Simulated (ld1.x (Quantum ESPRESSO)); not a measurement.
**Pseudopotential generation for Co: RRKJ, PBE**

Task: generate the file, and judge it by its errors in other configurations, its logarithmic derivatives, its ghosts and its cutoff.

Method: ld1.x (Quantum ESPRESSO) 7.5, PBE, scalar-relativistic.

## Step 1: Settings

The settings as typed:

```
element                        : cobalt (Co, Z = 27)
type                           : norm-conserving RRKJ (Kleinman–Bylander form)
frozen core                    : [Ne]
valence charge                 : 17
reference configuration        : 3s2 3p6 3d7 4s1.5 4p0 (charge +0.5)
partial waves                  : 3p (bound): rc 1.00 bohr; 3d (bound): rc 1.35 bohr; 3s (bound): rc 1.30 bohr
occupied shells without a wave : 4s
local potential                : the s channel
core correction                : not asked for
```

The nodes and maxima of the atom's own shells, from an earlier all-electron run, set the scale for the radii.

All-electron outer shells of the reference configuration (PBE, scalar-relativistic, ld1.x):

```csv
shell,level (eV),outermost node (bohr),outermost maximum (bohr)
2s,-903.15,0.08,0.21
2p,-774.09,–,0.17
3s,-106.61,0.31,0.66
3p,-69.85,0.28,0.68
3d,-12.39,–,0.66
4s,-8.99,0.96,2.26
4p,-4.21,1.05,2.94
```

## Step 2: The generation run

Co.in reads:

```
 &input
   title='Co', zed=27., rel=1, dft='PBE', iswitch=3,
   config='[Ar] 3d7 4s1.5 4p0',
   nld=3, rlderiv=1.50, eminld=-10.0, emaxld=5.0, deld=0.04
 /
 &inputp
   pseudotype=2, tm=.false., rho0=0.02, lloc=0,
   nlcc=.false.,
   file_pseudopw='Co.UPF', file_wfcaegen='ae.wfc', file_wfcncgen='nc.wfc', file_beta='beta', file_chi='chi'
 /
3
3P  2  1   6.00   0.00  1.00  1.00  0.0
3D  3  2   7.00   0.00  1.35  1.35  0.0
3S  1  0   2.00   0.00  1.30  1.30  0.0
 &test
   configts(1)='3s2 3p6 3d7 4s1.5 4p0'
 /
```

On the command line:

```sh
$ ld1.x < Co.in > Co.out
```

The output, Co.out (without the banner and most projector matrices):

```text
     Program LD1 v.7.5
     --------------------------- All-electron run ----------------------------

     Co
     scalar relativistic calculation

     atomic number is 27.00
     dft =PBE   lsd =0 sic =0 latt =0  beta=0.20 tr2=1.0E-14
     Exchange-correlation= PBE
                           (   1   4   3   4   0   0   0)
     mesh =1193 r(mesh) =  99.89935 a.u. xmin = -7.00 dx = 0.01250
     1 Ry =  13.60569312 eV, c = 137.03599908

     n l     nl                  e(Ry)          e(Ha)          e(eV)
     1 0     1S 1( 2.00)      -558.3936      -279.1968     -7597.3314
     2 0     2S 1( 2.00)       -66.3803       -33.1901      -903.1498
     2 1     2P 1( 6.00)       -56.8949       -28.4475      -774.0949
     3 0     3S 1( 2.00)        -7.8360        -3.9180      -106.6148
     3 1     3P 1( 6.00)        -5.1342        -2.5671       -69.8541
     3 2     3D 1( 7.00)        -0.9107        -0.4554       -12.3909
     4 0     4S 1( 1.50)        -0.6607        -0.3303        -8.9888
     4 1     4P 1( 0.00)        -0.3091        -0.1545        -4.2050

     final scf error:  7.5E-15 reached in  27 iterations

     Etot =   -2786.030079 Ry,   -1393.015039 Ha,  -37905.870282 eV

     Ekin =    2822.016736 Ry,    1411.008368 Ha,   38395.493698 eV
     Encl =   -6666.177656 Ry,   -3333.088828 Ha,  -90697.967496 eV
     Eh   =    1176.570388 Ry,     588.285194 Ha,   16008.055631 eV
     Exc  =    -118.439546 Ry,     -59.219773 Ha,   -1611.452115 eV

     normalization and overlap integrals

     s(1S/1S) =  1.000000  <r> =   0.0562  <r2> =    0.0042  r(max) =   0.0366
     s(2S/2S) =  1.000000  <r> =   0.2555  <r2> =    0.0770  r(max) =   0.2131
     s(2P/2P) =  1.000000  <r> =   0.2250  <r2> =    0.0622  r(max) =   0.1723
     s(3S/3S) =  1.000000  <r> =   0.7738  <r2> =    0.6917  r(max) =   0.6648
     s(3P/3P) =  1.000000  <r> =   0.8163  <r2> =    0.7868  r(max) =   0.6816
     s(3D/3D) =  1.000000  <r> =   1.0597  <r2> =    1.5069  r(max) =   0.6648
     s(4S/4S) =  1.000000  <r> =   2.7438  <r2> =    8.7028  r(max) =   2.2629
     s(4P/4P) =  1.000000  <r> =   3.7233  <r2> =   16.2768  r(max) =   2.9422

     ------------------------ End of All-electron run ------------------------

     --------------------- Generating NC pseudopotential ---------------------

      Generating local pot.: lloc=0, matching radius rcloc =   1.3000

      Wfc   3P  rcut= 1.004  Estimated cut-off energy=      177.62 Ry
      This function has    0 nodes for 0 < r <    1.004

      Wfc   3D  rcut= 1.355  Estimated cut-off energy=      127.45 Ry
      This function has    0 nodes for 0 < r <    1.355

     ------------------- End of pseudopotential generation -------------------

     [... the all-electron block is printed once more ...]


     Computing logarithmic derivative in   1.50747
     Computing logarithmic derivative in   1.50747
     Computing the partial wave expansion
       no projector for channel:   0
     R is outside the sphere for l=    1 j= 0.00
     R is outside the sphere for l=    2 j= 0.00

     ---------------------- Testing the pseudopotential ----------------------

     Co
     scalar relativistic calculation

     atomic number is 27.00   valence charge is 17.00
     dft =PBE   lsd =0 sic =0 latt =0  beta=0.20 tr2=1.0E-14
     mesh =1193 r(mesh) =  99.89935 xmin = -7.00 dx = 0.01250

     n l     nl             e AE (Ry)        e PS (Ry)    De AE-PS (Ry)
     1 0     3S   1( 2.00)       -7.83604       -7.83604       -0.00001
     2 1     3P   1( 6.00)       -5.13418       -5.13418        0.00000
     3 2     3D   1( 7.00)       -0.91071       -0.91072        0.00000
     2 0     4S   1( 1.50)       -0.66067       -0.74562        0.08495  !
     3 1     4P   1( 0.00)       -0.30907       -0.32121        0.01215  !

     eps = 9.9E-15  iter = 20

     Etot =   -2786.030079 Ry,   -1393.015039 Ha,  -37905.870282 eV
     Etotps =  -288.314262 Ry,    -144.157131 Ha,   -3922.715377 eV

     Ekin =     143.981946 Ry,      71.990973 Ha,    1958.974170 eV
     Encl =    -600.256191 Ry,    -300.128096 Ha,   -8166.901535 eV
     Ehrt =     243.063614 Ry,     121.531807 Ha,    3307.048938 eV
     Ecxc =     -28.844858 Ry,     -14.422429 Ha,    -392.454285 eV
     Epseu=     -46.258773 Ry,     -23.129386 Ha,    -629.382664 eV

     ---------------------- End of pseudopotential test ----------------------
```

It took 1.6 s on 1 thread, shared host. This counts the later configuration tests of the new file too.

Partial waves on a coarse radial grid (AE all-electron, PS pseudo):

```tsv
r (bohr)	3d AE	3d PS
0.068	0.0329	0.0038
0.135	0.1548	0.0285
0.202	0.3263	0.0896
0.270	0.5043	0.1956
0.338	0.6591	0.3419
0.405	0.7786	0.5118
0.473	0.8656	0.6900
0.540	0.9201	0.8495
0.608	0.9486	0.9763
0.675	0.9556	1.0548
0.742	0.9471	1.0846
0.810	0.9269	1.0703
0.878	0.8988	1.0231
0.945	0.8661	0.9585
1.013	0.8298	0.8880
1.080	0.7925	0.8230
1.148	0.7541	0.7663
1.215	0.7164	0.7197
1.283	0.6790	0.6793
1.350	0.6432	0.6432
1.418	0.6081	0.6081
1.485	0.5751	0.5751
1.553	0.5430	0.5430
1.620	0.5130	0.5130
1.688	0.4841	0.4841
1.755	0.4571	0.4571
```

## Step 3: Testing the new file in other configurations

Co.test.in reads:

```
 &input
   title='Co', zed=27., rel=1, dft='PBE', iswitch=2,
   config='[Ar] 3d7 4s1.5 4p0'
 /
 &test
   file_pseudo='Co.UPF', nconf=8,
   configts(1)='3s2 3p6 3d7 4s1.5 4p0',
   configts(2)='3s2 3p6 3d7 4s2 4p0',
   configts(3)='3s2 3p6 3d7 4s1 4p0',
   configts(4)='3s2 3p6 3d7 4s0 4p0',
   configts(5)='3s2 3p6 3d8 4s0 4p0',
   configts(6)='3s2 3p6 3d7 4s0 4p2',
   configts(7)='3s1 3p6 3d7 4s2 4p0',
   configts(8)='3s2 3p6 3d6 4s2 4p1'
 /
```

On the command line:

```sh
$ ld1.x < Co.test.in > Co.test.out
```

Co.test.out, the pseudopotential blocks:

```text
     ---------------------- Testing the pseudopotential ----------------------

     Co
     scalar relativistic calculation

     atomic number is 27.00   valence charge is 17.00
     dft =PBE   lsd =0 sic =0 latt =0  beta=0.20 tr2=1.0E-14
     mesh =1193 r(mesh) =  99.89935 xmin = -7.00 dx = 0.01250

     n l     nl             e AE (Ry)        e PS (Ry)    De AE-PS (Ry)
     1 0     3S   1( 2.00)       -7.83604       -7.83604       -0.00001
     2 1     3P   1( 6.00)       -5.13418       -5.13418        0.00000
     3 2     3D   1( 7.00)       -0.91071       -0.91072        0.00000
     2 0     4S   1( 1.50)       -0.66067       -0.74562        0.08495  !
     3 1     4P   1( 0.00)       -0.30907       -0.32121        0.01215  !

     eps = 6.9E-15  iter = 32

     Etot =   -2786.030079 Ry,   -1393.015039 Ha,  -37905.870282 eV
     Etotps =  -288.314258 Ry,    -144.157129 Ha,   -3922.715321 eV

     Ekin =     143.981950 Ry,      71.990975 Ha,    1958.974223 eV
     Encl =    -600.256190 Ry,    -300.128095 Ha,   -8166.901513 eV
     Ehrt =     243.063612 Ry,     121.531806 Ha,    3307.048920 eV
     Ecxc =     -28.844858 Ry,     -14.422429 Ha,    -392.454284 eV
     Epseu=     -46.258773 Ry,     -23.129386 Ha,    -629.382668 eV

     ---------------------- End of pseudopotential test ----------------------

     ---------------------- Testing the pseudopotential ----------------------

     Co
     [...]
     n l     nl             e AE (Ry)        e PS (Ry)    De AE-PS (Ry)
     1 0     3S   1( 2.00)       -7.52658       -7.50250       -0.02408  !
     2 1     3P   1( 6.00)       -4.82419       -4.80044       -0.02375  !
     3 2     3D   1( 7.00)       -0.60298       -0.58070       -0.02228  !
     2 0     4S   1( 2.00)       -0.40202       -0.46492        0.06291  !
     3 1     4P   1( 0.00)       -0.09383       -0.09513        0.00130

     eps = 6.8E-15  iter = 27

     Etot =   -2786.294851 Ry,   -1393.147426 Ha,  -37909.472698 eV
     Etotps =  -288.615959 Ry,    -144.307980 Ha,   -3926.820175 eV
     dEtot_ae =      -0.264773 Ry
     dEtot_ps =      -0.301701 Ry,   Delta E=       0.036929 Ry

     [...]
     ---------------------- End of pseudopotential test ----------------------

     ---------------------- Testing the pseudopotential ----------------------

     Co
     [...]
     n l     nl             e AE (Ry)        e PS (Ry)    De AE-PS (Ry)
     1 0     3S   1( 2.00)       -8.17488       -8.20174        0.02686  !
     2 1     3P   1( 6.00)       -5.47350       -5.49983        0.02633  !
     3 2     3D   1( 7.00)       -1.24646       -1.27075        0.02429  !
     2 0     4S   1( 1.00)       -0.93803       -1.04692        0.10889  !
     3 1     4P   1( 0.00)       -0.54886       -0.57449        0.02563  !

     eps = 7.9E-15  iter = 24

     Etot =   -2785.631149 Ry,   -1392.815574 Ha,  -37900.442564 eV
     Etotps =  -287.866923 Ry,    -143.933462 Ha,   -3916.629021 eV
     dEtot_ae =       0.398930 Ry
     dEtot_ps =       0.447335 Ry,   Delta E=      -0.048405 Ry

     [...]
     ---------------------- End of pseudopotential test ----------------------

     ---------------------- Testing the pseudopotential ----------------------

     Co
     [...]
     n l     nl             e AE (Ry)        e PS (Ry)    De AE-PS (Ry)
     1 0     3S   1( 2.00)       -8.92863       -9.02019        0.09156  !
     2 1     3P   1( 6.00)       -6.22769       -6.31703        0.08934  !
     3 2     3D   1( 7.00)       -1.98916       -2.07089        0.08173  !
     2 0     4S   1( 0.00)       -1.53869       -1.70348        0.16479  !
     3 1     4P   1( 0.00)       -1.07841       -1.13911        0.06070  !

     eps = 5.8E-15  iter = 29

     Etot =   -2784.397424 Ry,   -1392.198712 Ha,  -37883.656885 eV
     Etotps =  -286.497373 Ry,    -143.248687 Ha,   -3897.995343 eV
     dEtot_ae =       1.632655 Ry
     dEtot_ps =       1.816885 Ry,   Delta E=      -0.184230 Ry

     [...]
     ---------------------- End of pseudopotential test ----------------------

     ---------------------- Testing the pseudopotential ----------------------

     Co
     [...]
     n l     nl             e AE (Ry)        e PS (Ry)    De AE-PS (Ry)
     1 0     3S   1( 2.00)       -7.76267       -7.82991        0.06724  !
     2 1     3P   1( 6.00)       -5.07277       -5.13807        0.06530  !
     3 2     3D   1( 8.00)       -0.89978       -0.95978        0.06000  !
     2 0     4S   1( 0.00)       -0.82023       -0.92776        0.10752  !
     3 1     4P   1( 0.00)       -0.46842       -0.50227        0.03385  !

     eps = 7.7E-15  iter = 29

     Etot =   -2785.819239 Ry,   -1392.909620 Ha,  -37903.001666 eV
     Etotps =  -287.991072 Ry,    -143.995536 Ha,   -3918.318143 eV
     dEtot_ae =       0.210839 Ry
     dEtot_ps =       0.323187 Ry,   Delta E=      -0.112347 Ry

     [...]
     ---------------------- End of pseudopotential test ----------------------

     ---------------------- Testing the pseudopotential ----------------------

     Co
     [...]
     n l     nl             e AE (Ry)        e PS (Ry)    De AE-PS (Ry)
     1 0     3S   1( 2.00)       -7.78104       -7.82139        0.04035  !
     2 1     3P   1( 6.00)       -5.07925       -5.11842        0.03918  !
     3 2     3D   1( 7.00)       -0.84920       -0.88218        0.03298  !
     2 0     4S   1( 0.00)       -0.55385       -0.65482        0.10098  !
     3 1     4P   1( 2.00)       -0.20516       -0.22466        0.01950  !

     eps = 8.0E-15  iter = 24

     Etot =   -2785.634942 Ry,   -1392.817471 Ha,  -37900.494175 eV
     Etotps =  -287.812020 Ry,    -143.906010 Ha,   -3915.882026 eV
     dEtot_ae =       0.395137 Ry
     dEtot_ps =       0.502238 Ry,   Delta E=      -0.107101 Ry

     [...]
     ---------------------- End of pseudopotential test ----------------------

     ---------------------- Testing the pseudopotential ----------------------

     Co
     [...]
     n l     nl             e AE (Ry)        e PS (Ry)    De AE-PS (Ry)
     1 0     3S   1( 1.00)       -8.76660       -8.75529       -0.01131  !
     2 1     3P   1( 6.00)       -6.04828       -6.02642       -0.02186  !
     3 2     3D   1( 7.00)       -1.74990       -1.71182       -0.03808  !
     2 0     4S   1( 2.00)       -1.07571       -1.19164        0.11593  !
     3 1     4P   1( 0.00)       -0.63798       -0.65335        0.01537  !

     eps = 7.0E-15  iter = 27

     Etot =   -2778.173056 Ry,   -1389.086528 Ha,  -37798.970037 eV
     Etotps =  -280.509870 Ry,    -140.254935 Ha,   -3816.531207 eV
     dEtot_ae =       7.857023 Ry
     dEtot_ps =       7.804388 Ry,   Delta E=       0.052635 Ry

     [...]
     ---------------------- End of pseudopotential test ----------------------

     ---------------------- Testing the pseudopotential ----------------------

     Co
     [...]
     n l     nl             e AE (Ry)        e PS (Ry)    De AE-PS (Ry)
     1 0     3S   1( 2.00)       -8.11163       -8.05540       -0.05624  !
     2 1     3P   1( 6.00)       -5.39507       -5.34069       -0.05438  !
     3 2     3D   1( 6.00)       -1.11526       -1.06107       -0.05419  !
     2 0     4S   1( 2.00)       -0.57203       -0.66004        0.08801  !
     3 1     4P   1( 1.00)       -0.19286       -0.19874        0.00587  !

     eps = 8.5E-15  iter = 23

     Etot =   -2785.584838 Ry,   -1392.792419 Ha,  -37899.812478 eV
     Etotps =  -287.945976 Ry,    -143.972988 Ha,   -3917.704585 eV
     dEtot_ae =       0.445240 Ry
     dEtot_ps =       0.368282 Ry,   Delta E=       0.076958 Ry

     [...]
     ---------------------- End of pseudopotential test ----------------------
```

Energies count from the reference configuration 3s2 3p6 3d7 4s1.5 4p0; the error is all-electron less pseudo.

| valence configuration | charge | ΔE all-electron (eV) | error AE − PS (meV) |
| --- | --- | --- | --- |
| 3s2 3p6 3d7 4s2 4p0 | 0 | -3.602 | +502 |
| 3s2 3p6 3d7 4s1 4p0 | +1 | 5.428 | -659 |
| 3s2 3p6 3d7 4s0 4p0 | +2 | 22.213 | -2507 |
| 3s2 3p6 3d8 4s0 4p0 | +1 | 2.869 | -1529 |
| 3s2 3p6 3d7 4s0 4p2 | 0 | 5.376 | -1457 |
| 3s1 3p6 3d7 4s2 4p0 | +1 | 106.900 | +716 |
| 3s2 3p6 3d6 4s2 4p1 | 0 | 6.058 | +1047 |

## Step 4: Does it scatter like the atom?

Taken from the files of the generation run. The phase is arctan(r·u′/u) with u = r·R, unwrapped, with energies in Ry. A pole is an energy at which the radial function vanishes at the test radius. The pseudo phase is shifted by a multiple of π to meet the all-electron one at the reference energy. Levels narrower than the energy grid can be missing from the poles. The last column is the largest difference on the grid between −1 and +1 Ry.

| channel | radius (bohr) | reference (Ry) | poles AE | poles PS | window around the reference with phases within 0.05 rad (Ry) | largest difference near zero (rad) |
| --- | --- | --- | --- | --- | --- | --- |
| s | 1.51 | -7.84 | -7.33 | -7.34 | below -2.2 | 0.513 |
| p | 1.51 | -5.13 | -4.44 | -4.45 | below 0.4 | 0.063 |
| d | 1.51 | -0.91 | 0.24 | 0.24 | the whole range | 0.001 |

Phases (rad) along the scan:

```tsv
E (Ry)	s AE	s PS	p AE	p PS
-10.00	1.243	1.238	1.315	1.314
-9.52	1.193	1.188	1.303	1.301
-9.04	1.093	1.085	1.288	1.286
-8.56	0.769	0.754	1.270	1.267
-8.08	-0.823	-0.827	1.246	1.242
-7.60	-1.472	-1.472	1.212	1.208
-7.12	-1.619	-1.622	1.160	1.155
-6.64	-1.685	-1.690	1.069	1.062
-6.16	-1.726	-1.732	0.853	0.842
-5.68	-1.755	-1.763	0.044	0.029
-5.20	-1.780	-1.790	-1.158	-1.158
-4.72	-1.802	-1.815	-1.488	-1.489
-4.24	-1.823	-1.840	-1.611	-1.614
-3.76	-1.845	-1.866	-1.677	-1.682
-3.28	-1.868	-1.895	-1.722	-1.729
-2.80	-1.893	-1.927	-1.757	-1.766
-2.32	-1.921	-1.966	-1.788	-1.798
-1.84	-1.954	-2.014	-1.816	-1.830
-1.36	-1.992	-2.075	-1.845	-1.862
-0.88	-2.038	-2.156	-1.875	-1.897
-0.40	-2.095	-2.268	-1.907	-1.937
0.08	-2.168	-2.432	-1.944	-1.984
0.56	-2.265	-2.676	-1.988	-2.042
1.04	-2.396	-3.026	-2.041	-2.116
1.52	-2.577	-3.439	-2.108	-2.215
2.00	-2.825	-3.802	-2.195	-2.353
2.48	-3.136	-4.059	-2.312	-2.552
2.96	-3.467	-4.231	-2.474	-2.836
3.44	-3.756	-4.348	-2.700	-3.201
3.92	-3.975	-4.432	-3.002	-3.573
4.40	-4.134	-4.495	-3.348	-3.871
4.88	-4.249	-4.543	-3.668	-4.081
```

## Step 5: Cutoff and ghost test in a Bessel basis

This step uses the generator's waves and projectors in a separate script. Basis: spherical Bessel functions vanishing at 20 bohr, q² up to the cutoff; potential fixed at the reference.

All-electron valence levels (Ry): 3p -5.1342, 4p -0.3091, 3d -0.9107, 3s -7.8360, 4s -0.6607. The lowest levels of each channel (Ry) by cutoff; the last column sums, over occupied levels, occupation times the distance from the level at 400 Ry. A positive value at high cutoff is not a bound level.

```tsv
cutoff (Ry)	p #1	p #2	d #1	s #1	s #2	f #1	Σ f·Δε (mRy)
8	-1.9286	-0.1664	-0.0575	-6.9370	-0.5528	0.0345	27294.0
18	-3.7617	-0.2418	-0.0725	-7.7832	-0.7111	0.0345	14260.6
30	-4.7269	-0.2885	-0.1202	-7.8025	-0.7420	0.0345	8050.4
50	-5.1006	-0.3172	-0.5547	-7.8305	-0.7442	0.0345	2707.7
70	-5.1277	-0.3205	-0.8579	-7.8349	-0.7453	0.0345	411.8
110	-5.1319	-0.3210	-0.9102	-7.8358	-0.7455	0.0345	18.5
140	-5.1339	-0.3212	-0.9107	-7.8360	-0.7456	0.0345	2.7
160	-5.1341	-0.3212	-0.9107	-7.8360	-0.7456	0.0345	1.4
200	-5.1341	-0.3212	-0.9107	-7.8360	-0.7456	0.0345	0.7
260	-5.1342	-0.3212	-0.9107	-7.8360	-0.7456	0.0345	0.2
400	-5.1343	-0.3212	-0.9107	-7.8360	-0.7456	0.0345	0.0
```

The sum stays within 10 mRy from 140 Ry and within 1 mRy from 200 Ry. The sum leaves out empty levels, which can need more. Ghost test: no level below the all-electron spectrum of its channel (p, d, s, f tested).

## Step 6: Results

| quantity | value |
| --- | --- |
| cutoffs for 10 and 1 mRy, occupied levels | 140 Ry and 200 Ry |
| bound ghosts | none found |
| largest miss of a reference level | 1156 meV (4s) |
| largest test error (AE − PS) | -2507 meV, for 3s2 3p6 3d7 4s0 4p0 |
| largest phase difference near zero energy, channels read | 0.513 rad |

In words: Already in the reference configuration the 4s level is off by 1156 meV; it has no partial wave or projector of its own. By total energies transferability is poor: the largest error is 2507 meV on 22.2 eV, for 3s2 3p6 3d7 4s0 4p0. The potential is very hard: the looser tolerance needs 140 Ry. The slowest occupied level is 3p: taken alone it needs 140 Ry to come within 1 mRy, against 100 Ry for 3d. It is free of bound ghosts as far as tested. Of the channels read, s scatters worst near zero energy, by up to 0.51 rad.
